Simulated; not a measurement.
# YInC: the cost of one run

Computed with an electronic-structure code (DFT PBE, scalar-relativistic, plane waves, PAW, unless a step's input says otherwise).

1 further run of the same task is left out (it didn't finish).

## Step 1: Starting point

The structure is hexagonal, space group P6_3/mmc (No. 194). Conventional cell: a = 3.025 Å, b = 3.025 Å, c = 8.102 Å, α = 90.00°, β = 90.00°, γ = 120.00°. Around Y (site symmetry -3m) lie 6 C at 2.67 Å and 6 B at 2.67 Å and 6 Y at 3.03 Å. B (site symmetry -6m2) is surrounded by 3 C at 1.75 Å. Around C (site symmetry -6m2) lie 3 B at 1.75 Å.

Structure file:

```xyz
6
Lattice="3.0255 0.0000 0.0000 -1.5127 2.6201 0.0000 0.0000 0.0000 8.1015" Properties=species:S:1:pos:R:3 pbc="T T T"
Y     0.0000    0.0000    0.0000
Y     0.0000    0.0000    4.0508
B     1.5127    0.8734    2.0254
B     0.0000    1.7468    6.0761
C     1.5127    0.8734    6.0761
C     0.0000    1.7468    2.0254
```

The structure comes from the Materials Project (structure only).

## Step 2: One element swapped, cell strained: B → In, first probe

What differs from the listed cell: In takes all sites of B, and lengths are scaled by 1.099 as a first guess of the size; strain xx, yy, zz, yz, xz, xy = -3.8, -3.8, -3.8, +0.0, +0.0, +0.0 %.

Contents of input.yaml:

```yaml
crystal:
  lattice:
    - [3.2006502929, 0.0, 0.0]
    - [-1.6003251464, 2.7718444622, 0.0]
    - [0.0, 0.0, 8.5706225046]
  atoms:
    - { symbol: "Y", position: [0.0, 0.0, 0.0] }
    - { symbol: "Y", position: [0.0, 0.0, 0.5] }
    - { symbol: In, position: [0.66666667, 0.33333333, 0.25] }
    - { symbol: In, position: [0.33333333, 0.66666667, 0.75] }
    - { symbol: C, position: [0.66666667, 0.33333333, 0.75] }
    - { symbol: C, position: [0.33333333, 0.66666667, 0.25] }
basis:
  ecutwfc: 420
kpoints:
  mp_grid: { grid: [6, 6, 2] }
hamiltonian:
  xc: pbe
scf:
  occupations: { method: gaussian, width: 0.1 }
output:
  forces: true
  stress: true
  eigenvalues: true
```

Run with:

```
> dft run input.yaml --threads 1 --pin off --max-ram 1331MiB --backend cpu --events-out ev --progress --plain --runs-dir out
```

What time and memory should one allow on 1 thread of an x86-64 CPU, shared host?

About 4 s, with a peak of 0.39 GiB.
